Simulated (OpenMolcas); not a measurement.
# GaBr (SMILES [Ga][Br]), step by step

We compute a single-point energy (HF/ANO-RCC-VDZP), then a single-point energy (CASSCF(8,8)/ANO-RCC-VDZP), then the energy (CASPT2(8,8)/ANO-RCC-VDZP) of GaBr. 

The calculation is run with OpenMolcas 26.06.

## 1. Starting point

The species is GaBr (2 atoms), meant as a singlet with charge 0. SMILES: `[Ga][Br]`. The shape comes from GFN2-xTB, which is rough for such elements, and wasn't checked as a minimum.

Bond lengths: Ga1–Br2 2.402 Å.

## 2. The energy at HF/ANO-RCC-VDZP (DKH2) (run 1)

Input file step1.inp:

```
* BrGa Hartree-Fock
&GATEWAY
COORD
2
angstrom
Ga       0.000000       0.000000       0.000000
Br       0.000000       0.000000       2.401950
BASIS=ANO-RCC-VDZP
GROUP=NoSym
&SEWARD
&SCF
PRORBITALS=0
```

On the command line:

```
$ export MOLCAS_MEM=1860
$ pymolcas step1.inp > step1.log
```

The log of the run:

```text
--- Start Module: gateway ---
[...]
--- Stop Module: gateway /rc=_RC_ALL_IS_WELL_ ---
--- Start Module: seward ---
[...]
      Basis functions           54
--- Stop Module: seward /rc=_RC_ALL_IS_WELL_ ---
[...]
--- Start Module: scf ---
[...]
       Convergence after  10 Iterations
[...]
::    Total SCF energy                              -4546.5439696605
[...]
      Total spin, S                                     0.0000000000
[...]
      Total electronic charge=   66.000000
      Total            charge=   -0.000000
[...]
      Dipole Moment (debye):
      Origin of the operator (angstrom)=    0.0000    0.0000    1.2821
                   X=  4.3855E-11               Y= -9.8380E-12               Z= -3.3227E+00           Total=  3.3227E+00
      Quadrupole Moment (debye*angstrom):
[...]
--- Stop Module: scf /rc=_RC_ALL_IS_WELL_ ---
[...]
```

It took 4.5 s on 1 thread of Arm Neoverse V2, shared host; peak memory 0.39 GiB.

## 3. The energy at CASSCF(8,8)/ANO-RCC-VDZP (DKH2) (run 2)

Input file step2.inp:

```
* BrGa CASSCF
&GATEWAY
Coord
2
angstrom
Ga       0.000000       0.000000       0.000000
Br       0.000000       0.000000       2.401950
Basis=ANO-RCC-VDZP
Group=NoSym
&SEWARD
&RASSCF
FileOrb=$CurrDir/step1.ScfOrb
Spin=1
Nactel=8 0 0
Inactive=29
Ras2=8
OrbListing=Nothing
OrbAppear=Compact
```

On the command line:

```
$ export MOLCAS_MEM=1860
$ pymolcas step2.inp > step2.log
```

The log of the run:

```text
--- Start Module: gateway ---
[...]
--- Stop Module: gateway /rc=_RC_ALL_IS_WELL_ ---
--- Start Module: seward ---
[...]
      Basis functions           54
--- Stop Module: seward /rc=_RC_ALL_IS_WELL_ ---
[...]
--- Start Module: rasscf ---
[...]
      Number of active orbitals                  8
[...]
      Spin quantum number                      0.0
[...]
      Active orbitals                            8
[...]
      Number of CSFs                          1764
[...]
      Number of root(s) required                 1
[...]
      Convergence after 23 iterations
[...]
      printout of CI-coefficients larger than  0.05 for root  1
      energy=   -4546.587487
      conf/sym  11111111     Coeff  Weight
             1  22220000  -0.97223 0.94524
            18  22202000   0.11866 0.01408
            20  22200200   0.11866 0.01408
            23  22200020   0.05576 0.00311
           113  02220020   0.06120 0.00375
      Natural orbitals and occupation numbers for root  1
      sym 1:   1.976948   1.990840   1.990840   1.929568   0.038469   0.038469   0.027764   0.007103
      ************************************************************************************************************************
      *                                                    Final results                                                     *
[...]
::    RASSCF root number  1 Total energy:  -4546.58748740
[...]
      Total electronic charge=   66.000000
      Total            charge=   -0.000000
[...]
      Dipole Moment (debye):
      Origin of the operator (angstrom)=    0.0000    0.0000    1.2821
                   X=  3.1397E-10               Y=  1.1588E-10               Z= -2.9904E+00           Total=  2.9904E+00
      Quadrupole Moment (debye*angstrom):
[...]
--- Stop Module: rasscf /rc=_RC_ALL_IS_WELL_ ---
[...]
```

It took 5.7 s on 1 thread of Arm Neoverse V2, shared host; peak memory 0.39 GiB.

## 4. The energy at CASPT2(8,8)/ANO-RCC-VDZP (DKH2, ipea shift 0.25 Eh, pt2 variant SS) (run 3)

Input file step3.input:

```
* BrGa CASPT2
>>> EXPORT MOLCAS_PRINT=2
&gateway
coord
2
angstrom
Ga       0.000000       0.000000       0.000000
Br       0.000000       0.000000       2.401950
basis=ANO-RCC-VDZP
group=NoSym
&seward
&rasscf
fileorb=$CurrDir/step2.RasOrb
spin=1
nactel=8 0 0
inactive=29
ras2=8
orblisting=Nothing
orbappear=Compact
&caspt2
imaginary=0.2
```

On the command line:

```
$ export MOLCAS_MEM=1860
$ pymolcas step3.input > step3.log
```

The log of the run:

```text
--- Start Module: gateway ---
[...]
--- Stop Module: gateway /rc=_RC_ALL_IS_WELL_ ---
[...]
      Basis functions           54
[...]
      Number of active orbitals                  8
[...]
      Spin quantum number                      0.0
[...]
      Active orbitals                            8
[...]
      Number of CSFs                          1764
[...]
      Number of root(s) required                 1
[...]
      Convergence after  9 iterations
[...]
      printout of CI-coefficients larger than  0.05 for root  1
      energy=   -4546.587487
      conf/sym  11111111     Coeff  Weight
             1  22220000  -0.97223 0.94523
            18  22202000   0.11869 0.01409
            20  22200200   0.11869 0.01409
            23  22200020   0.05576 0.00311
           113  02220020   0.06120 0.00374
      Natural orbitals and occupation numbers for root  1
      sym 1:   1.976953   1.990845   1.990845   1.929540   0.038478   0.038478   0.027759   0.007103
      ************************************************************************************************************************
      *                                                    Final results                                                     *
[...]
::    RASSCF root number  1 Total energy:  -4546.58748740
[...]
      Total electronic charge=   66.000000
      Total            charge=   -0.000000
[...]
      Dipole Moment (debye):
      Origin of the operator (angstrom)=    0.0000    0.0000    1.2821
                   X=  2.7961E-09               Y=  1.2245E-09               Z= -2.9906E+00           Total=  2.9906E+00
      Quadrupole Moment (debye*angstrom):
[...]
      E2 (Variational):          -0.1182128938
      Total energy:           -4546.7057002946
[...]
      Reference weight:           0.94730
[...]
::    CASPT2 Root  1     Total energy:  -4546.70570029
[...]
```

It took 5.7 s on 1 thread of Arm Neoverse V2, shared host; peak memory 0.39 GiB.

## 5. Results

```
                                                       quantity           value
                           run 1, HF/ANO-RCC-VDZP: total energy  -4546.54397 Eh
                          run 1, HF/ANO-RCC-VDZP: dipole moment          3.32 D
                            run 1, HF/ANO-RCC-VDZP: HOMO energy        -9.50 eV
                            run 1, HF/ANO-RCC-VDZP: LUMO energy         0.88 eV
                          run 1, HF/ANO-RCC-VDZP: HOMO–LUMO gap        10.37 eV
                  run 2, CASSCF(8,8)/ANO-RCC-VDZP: total energy  -4546.58749 Eh
run 2, CASSCF(8,8)/ANO-RCC-VDZP: dipole moment (CASSCF density)          2.99 D
                  run 3, CASPT2(8,8)/ANO-RCC-VDZP: total energy  -4546.70570 Eh
run 3, CASPT2(8,8)/ANO-RCC-VDZP: dipole moment (CASSCF density)          2.99 D
```
